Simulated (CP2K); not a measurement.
# InF (SMILES [F][In]): BLYP-D3(BJ)/DZVP-MOLOPT-SR-GTH (core potential)

What is the energy change on altering one bond length of InF at BLYP-D3(BJ)/DZVP-MOLOPT-SR-GTH (core potential)? 

Program for the calculation: CP2K 2026.2.

2 further runs of the same task are left out: 1 that didn't finish, 1 set aside as unsound or not needed.

### 1 The molecule

InF has 2 atoms, charge 0, and is taken as a singlet. SMILES: `[F][In]`. The shape is that of a PBE0-D4/def2-TZVP optimisation.

Bond lengths: F1–In2 1.994 Å.

### 2 The energy at BLYP-D3(BJ)/DZVP-MOLOPT-SR-GTH (core potential)

Contents of qs.inp:

```
&GLOBAL
    PROJECT qs
    RUN_TYPE ENERGY
    PRINT_LEVEL MEDIUM
&END

&FORCE_EVAL
    METHOD QS
    &DFT
        BASIS_SET_FILE_NAME BASIS_MOLOPT
        POTENTIAL_FILE_NAME GTH_POTENTIALS
        &QS
            METHOD GPW
            EPS_DEFAULT 1.0E-10
        &END
        &MGRID
            CUTOFF 400
            REL_CUTOFF 50
            NGRIDS 4
        &END
        &POISSON
            PERIODIC NONE
            POISSON_SOLVER MULTIPOLE
        &END
        &SCF
            SCF_GUESS ATOMIC
            EPS_SCF 1.0E-06
            MAX_SCF 80
            ADDED_MOS 10
            &DIAGONALIZATION
                ALGORITHM STANDARD
            &END
            &MIXING
                METHOD BROYDEN_MIXING
                ALPHA 0.4
                NBUFFER 4
            &END
        &END
        &XC
            &XC_FUNCTIONAL BLYP
            &END
            &VDW_POTENTIAL
                POTENTIAL_TYPE PAIR_POTENTIAL
                &PAIR_POTENTIAL
                    TYPE DFTD3(BJ)
                    PARAMETER_FILE_NAME dftd3.dat
                    REFERENCE_FUNCTIONAL BLYP
                    R_CUTOFF 15
                &END
            &END
        &END
        &PRINT
            &MOMENTS
                PERIODIC F
                REFERENCE COM
                MAX_MOMENT 1
            &END
            &MO ON
                ENERGIES T
                OCCUPATION_NUMBERS T
                NDIGITS 6
                &EACH
                    QS_SCF 0
                &END
                ADD_LAST NUMERIC
            &END
            &HIRSHFELD OFF
            &END
        &END
    &END
    &SUBSYS
        &CELL
            ABC 7 7 9
            PERIODIC NONE
        &END
        &COORD
            F      0.000000     0.000000     0.015910
            In     0.000000     0.000000     2.009580
        &END
        &TOPOLOGY
            &CENTER_COORDINATES
            &END
        &END
        &KIND F
            BASIS_SET DZVP-MOLOPT-SR-GTH-q7
            POTENTIAL GTH-BLYP-q7
        &END
        &KIND In
            BASIS_SET DZVP-MOLOPT-SR-GTH-q13
            POTENTIAL GTH-BLYP-q13
        &END
    &END
&END
```

Started as:

```bash
OMP_NUM_THREADS=1 cp2k.psmp -i qs.inp > qs.out 2>&1
```

What it wrote:

```text
CP2K| version string:                                       CP2K version 2026.2
[...]
 GLOBAL| Method name                                                        CP2K
[...]
 GLOBAL| Run type                                                         ENERGY
[...]
 DFT| Spin restricted Kohn-Sham (RKS) calculation                            RKS
 DFT| Multiplicity                                                             1
[...]
 DFT| Charge                                                                   0
[...]
 FUNCTIONAL| BECKE88:
 FUNCTIONAL| LYP:
[...]
 QS| Method:                                                                 GPW
[...]
 QS| Density cutoff [a.u.]:                                                200.0
[...]
 QS| Relative density cutoff [a.u.]:                                        25.0
[...]
                             - Atoms:                                          2
[...]
                             - Spherical basis functions:                     38
[...]
 Number of electrons:                                                         20
[...]
     1 NoMix/Diag. 0.40E+00    0.4     0.31771927       -80.2578860961 -8.03E+01
[...]
    18 Broy./Diag. 0.40E+00    0.4     0.00000075       -80.3912056757 -4.57E-06
  *** SCF run converged in    18 steps ***
[...]
  Overlap energy of the core charge distribution:               0.00000000104723
  Self energy of the core charge distribution:               -154.59106563713507
  Core Hamiltonian energy:                                     46.38167573288922
  Hartree energy:                                              39.83990869824736
  Exchange-correlation energy:                                -12.02044878357553
  Dispersion energy:                                           -0.00127568720691
  Total energy:                                               -80.39120567573370
[...]
                     Mulliken Population Analysis
 #  Atom  Element  Kind  Atomic population                           Net charge
       1     F        1          7.460573                             -0.460573
       2     In       2         12.539427                              0.460573
 # Total charge                             20.000000                 -0.000000
[...]
  Dipole moment [Debye]
    X= -0.1855791E-08 Y= -0.1875088E-08 Z=  0.3224938E+01  Total=      3.2249382
 ENERGY| Total FORCE_EVAL ( QS ) energy [hartree]            -80.391205675733701
[...]
```

Wall time 8.4 s (1 thread of Arm Neoverse V2, shared host); peak memory 0.68 GiB.

### 3 The distorted shape at the same level

Contents of molecule.xyz:

```xyz
2

F      0.000000     0.000000    -0.582220
In     0.000000     0.000000     2.009580
```

Contents of run.inp:

```
&GLOBAL
    PROJECT run
    RUN_TYPE ENERGY
    PRINT_LEVEL MEDIUM
&END GLOBAL

&FORCE_EVAL
    METHOD QS
    &DFT
        BASIS_SET_FILE_NAME BASIS_MOLOPT
        POTENTIAL_FILE_NAME GTH_POTENTIALS
        CHARGE 0
        MULTIPLICITY 1
        &QS
            METHOD GPW
            EPS_DEFAULT 1.0E-10
        &END QS
        &MGRID
            CUTOFF 400
            REL_CUTOFF 50
            NGRIDS 4
        &END MGRID
        &POISSON
            PERIODIC NONE
            POISSON_SOLVER MULTIPOLE
        &END POISSON
        &SCF
            SCF_GUESS ATOMIC
            EPS_SCF 1.0E-06
            MAX_SCF 100
            ADDED_MOS 3
            &DIAGONALIZATION
                ALGORITHM STANDARD
            &END DIAGONALIZATION
            &MIXING
                METHOD PULAY_MIXING
                ALPHA 0.3
                NBUFFER 4
            &END MIXING
        &END SCF
        &XC
            &XC_FUNCTIONAL BLYP
            &END XC_FUNCTIONAL
            &VDW_POTENTIAL
                POTENTIAL_TYPE PAIR_POTENTIAL
                &PAIR_POTENTIAL
                    TYPE DFTD3(BJ)
                    PARAMETER_FILE_NAME dftd3.dat
                    REFERENCE_FUNCTIONAL BLYP
                    R_CUTOFF 15
                &END PAIR_POTENTIAL
            &END VDW_POTENTIAL
        &END XC
        ! extra output
        &PRINT
            &MOMENTS
                PERIODIC F
                REFERENCE COM
                MAX_MOMENT 1
            &END MOMENTS
            &MO ON
                ENERGIES T
                OCCUPATION_NUMBERS T
                NDIGITS 6
                &EACH
                    QS_SCF 0
                &END EACH
                ADD_LAST NUMERIC
            &END MO
            &HIRSHFELD OFF
            &END HIRSHFELD
        &END PRINT
    &END DFT
    ! structure
    &SUBSYS
        ! vacuum box
        &CELL
            ABC [angstrom] 7 7 9.6
            PERIODIC NONE
        &END CELL
        &TOPOLOGY
            COORD_FILE_NAME molecule.xyz
            COORD_FILE_FORMAT XYZ
            &CENTER_COORDINATES
            &END CENTER_COORDINATES
        &END TOPOLOGY
        &KIND F
            BASIS_SET DZVP-MOLOPT-SR-GTH-q7
            POTENTIAL GTH-BLYP-q7
        &END KIND
        &KIND In
            BASIS_SET DZVP-MOLOPT-SR-GTH-q13
            POTENTIAL GTH-BLYP-q13
        &END KIND
    &END SUBSYS
&END FORCE_EVAL
```

Started as:

```bash
OMP_NUM_THREADS=1 cp2k.psmp -i run.inp > run.out 2>&1
```

What it wrote:

```text
CP2K| version string:                                       CP2K version 2026.2
[...]
 GLOBAL| Method name                                                        CP2K
[...]
 GLOBAL| Run type                                                         ENERGY
[...]
 DFT| Spin restricted Kohn-Sham (RKS) calculation                            RKS
 DFT| Multiplicity                                                             1
[...]
 DFT| Charge                                                                   0
[...]
 FUNCTIONAL| BECKE88:
 FUNCTIONAL| LYP:
[...]
 QS| Method:                                                                 GPW
[...]
 QS| Density cutoff [a.u.]:                                                200.0
[...]
 QS| Relative density cutoff [a.u.]:                                        25.0
[...]
                             - Atoms:                                          2
[...]
                             - Spherical basis functions:                     38
[...]
 Number of electrons:                                                         20
[...]
     1 NoMix/Diag. 0.30E+00    0.4     0.32205712       -80.1821738791 -8.02E+01
[...]
    17 Pulay/Diag. 0.30E+00    0.4     0.00000022       -80.3566818052 -4.51E-06
  *** SCF run converged in    17 steps ***
[...]
  Overlap energy of the core charge distribution:               0.00000000000000
  Self energy of the core charge distribution:               -154.59106563713507
  Core Hamiltonian energy:                                     46.09867021516388
  Hartree energy:                                              40.08713047658516
  Exchange-correlation energy:                                -11.94999602255244
  Dispersion energy:                                           -0.00142083723796
  Total energy:                                               -80.35668180517644
[...]
                     Mulliken Population Analysis
 #  Atom  Element  Kind  Atomic population                           Net charge
       1     F        1          7.574319                             -0.574319
       2     In       2         12.425681                              0.574319
 # Total charge                             20.000000                  0.000000
[...]
  Dipole moment [Debye]
    X=  0.3296420E-07 Y=  0.3296301E-07 Z=  0.6492402E+01  Total=      6.4924024
 ENERGY| Total FORCE_EVAL ( QS ) energy [hartree]            -80.356681805176436
[...]
```

It took 7.5 s on 1 thread of Arm Neoverse V2, shared host; peak memory 0.65 GiB.

### 4 What came out

Level: BLYP-D3(BJ)/DZVP-MOLOPT-SR-GTH (core potential).

| quantity | value |
| --- | --- |
| first shape: total energy | -80.39121 Eh |
| first shape: dipole moment | 3.22 D |
| first shape: HOMO energy | -6.18 eV |
| first shape: LUMO energy | -2.07 eV |
| first shape: HOMO–LUMO gap | 4.11 eV |
| first shape: dispersion energy | -3.35 kJ/mol |
| distorted shape: total energy | -80.35668 Eh |
| distorted shape: dipole moment | 6.49 D |
| distorted shape: HOMO energy | -5.44 eV |
| distorted shape: LUMO energy | -2.86 eV |
| distorted shape: HOMO–LUMO gap | 2.58 eV |
| distorted shape: dispersion energy | -3.73 kJ/mol |
| energy change with the F1–In2 bond stretched from 1.994 to 2.592 Å | 0.939 eV |

In words: With the F1–In2 bond stretched from 1.994 to 2.592 Å the energy rises by 0.94 eV (90.6 kJ/mol). The first shape isn't relaxed at this level, so the change isn't measured from a minimum.
